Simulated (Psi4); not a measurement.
# HI (hydrogen iodide): FNO-CCSD(T)/def2-TZVP (core potential, occ tolerance 0.001, sweep point 1)

Aim: the energy change on altering one bond length of HI (hydrogen iodide) at FNO-CCSD(T)/def2-TZVP (core potential, occ tolerance 0.001, sweep point 1), from 2 runs. Input form: a Python script.

Program for the calculation: Psi4 1.11.

## 1. The system as given

HI: 2 atoms, total charge 0, spin state singlet. SMILES: `I`. The coordinates come from a PBE0-D4/def2-TZVP relaxation.

Bond lengths: I1–H2 1.610 Å.

## 2. The energy at FNO-CCSD(T)/def2-TZVP (core potential, occ tolerance 0.001, sweep point 1)

run.py reads:

```python
import psi4

psi4.set_memory('1600 MB')
psi4.set_num_threads(1)
psi4.set_output_file('output.dat', False)

m = psi4.geometry("""
0 1
I     -1.29238370     0.46449468    -0.65422318
H      1.29238370    -0.46449468     0.65422318
units au
symmetry c1
""")

psi4.set_options({
    'puream': True,
    'scf_type': 'pk',
    'num_frozen_docc': 4,
    'occ_tolerance': 0.001,
})

energy_value, wavefunction = psi4.energy("fno-ccsd(t)/def2-TZVP", return_wfn=True)
print('E =', round(energy_value, 9))
for k, v in sorted(psi4.core.scalar_variables().items()):
    print(f'{k:45s} {v:18.10f}')
```

Started as:

```
$ python run.py
```

output.dat (excerpt; [...] marks lines left out):

```text
[...]
    !!!  WARNING: ECP capability is in beta. Please check occupations closely.  !!!
[...]
  Running in c1 symmetry.
[...]
  Nuclear repulsion =    8.217251165212911
[...]
  Multiplicity = 1
[...]
  Nalpha       = 13
  Nbeta        = 13
[...]
    Number of basis functions: 56
[...]
   @RHF iter   1:  -297.15542957972889   -2.97504e+00   9.09048e-03 ADIIS/DIIS
[...]
   @RHF iter  10:  -297.24199992360502   -3.41061e-13   2.28901e-09 DIIS
[...]
  @RHF Final Energy:  -297.24199992360502
[...]
      * MP2 total energy:                   -297.744777575859
[...]
      * MP3 total energy:                   -297.714643308783
[...]
      * CCSD total energy:                  -297.723438865228
[...]
      * CCSD(T) total energy                -297.731485165566
[...]
```

Wall time 6 s (1 thread of AMD EPYC 7R43 (Zen 3), shared host); peak memory 0.24 GiB.

## 3. The distorted shape at the same level

hi.py reads:

```python
import psi4

psi4.set_memory(1600000000)
psi4.set_num_threads(1)
psi4.core.set_output_file('run.log', False)

m = psi4.geometry("""
0 1
I     -1.80925781     0.65026421    -0.91587277
H      1.29238370    -0.46449468     0.65422318
units au
symmetry c1
""")

psi4.set_options({
    'puream': True,
    'scf_type': 'pk',
    'num_frozen_docc': 4,
    'occ_tolerance': 0.001,
})

e_tot, wfn = psi4.energy('fno-ccsd(t)/def2-TZVP', return_wfn=True)
print(f'total energy {e_tot:.8f} hartree = {e_tot * 27.211386:.5f} eV')
```

Started as:

```
$ python hi.py
```

run.log (excerpt; [...] marks lines left out):

```text
[...]
    !!!  WARNING: ECP capability is in beta. Please check occupations closely.  !!!
[...]
  Running in c1 symmetry.
[...]
  Nuclear repulsion =    6.847884029122364
[...]
  Multiplicity = 1
[...]
  Nalpha       = 13
  Nbeta        = 13
[...]
    Number of basis functions: 56
[...]
   @RHF iter   1:  -297.11237529328503   -3.05257e+00   9.41794e-03 DIIS/ADIIS
[...]
   @RHF iter  10:  -297.21317899984734   -2.38742e-12   2.62936e-09 DIIS
[...]
  @RHF Final Energy:  -297.21317899984734
[...]
      * MP2 total energy:                   -297.717220316832
[...]
      * MP3 total energy:                   -297.689163971165
[...]
      * CCSD total energy:                  -297.699232296680
[...]
      * CCSD(T) total energy                -297.708528893237
[...]
```

Standard output:

```text
total energy -297.70852889 hartree = -8101.06170 eV
```

Wall time 9.3 s (1 thread of AMD EPYC 7R43 (Zen 3), shared host); peak memory 0.24 GiB.

## 4. Summary of results

At FNO-CCSD(T)/def2-TZVP (core potential, occ tolerance 0.001, sweep point 1), 4 core orbitals frozen:

| quantity | value |
| --- | --- |
| first shape: total energy | -297.73149 Eh |
| first shape: HOMO energy (Hartree–Fock orbitals) | -10.52 eV |
| first shape: LUMO energy (Hartree–Fock orbitals) | 4.43 eV |
| first shape: HOMO–LUMO gap (Hartree–Fock orbitals) | 14.95 eV |
| first shape: correlation energy (4 core orbitals frozen) | -489.5 mEh |
| first shape: (T) correction | -8.05 mEh |
| first shape: T1 diagnostic | 0.007 |
| distorted shape: total energy | -297.70853 Eh |
| distorted shape: HOMO energy (Hartree–Fock orbitals) | -10.50 eV |
| distorted shape: LUMO energy (Hartree–Fock orbitals) | 1.96 eV |
| distorted shape: HOMO–LUMO gap (Hartree–Fock orbitals) | 12.47 eV |
| distorted shape: correlation energy (4 core orbitals frozen) | -495.3 mEh |
| distorted shape: (T) correction | -9.30 mEh |
| distorted shape: T1 diagnostic | 0.008 |
| energy change with the I1–H2 bond stretched from 1.610 to 1.932 Å | 0.625 eV |

With the I1–H2 bond stretched from 1.610 to 1.932 Å the energy rises by 0.62 eV (14.4 kcal/mol). The first shape isn't relaxed at this level, so the change isn't measured from a minimum. The triples (first shape) make up 1.6 % of the correlation energy. The triples (distorted shape) make up 1.9 % of the correlation energy.
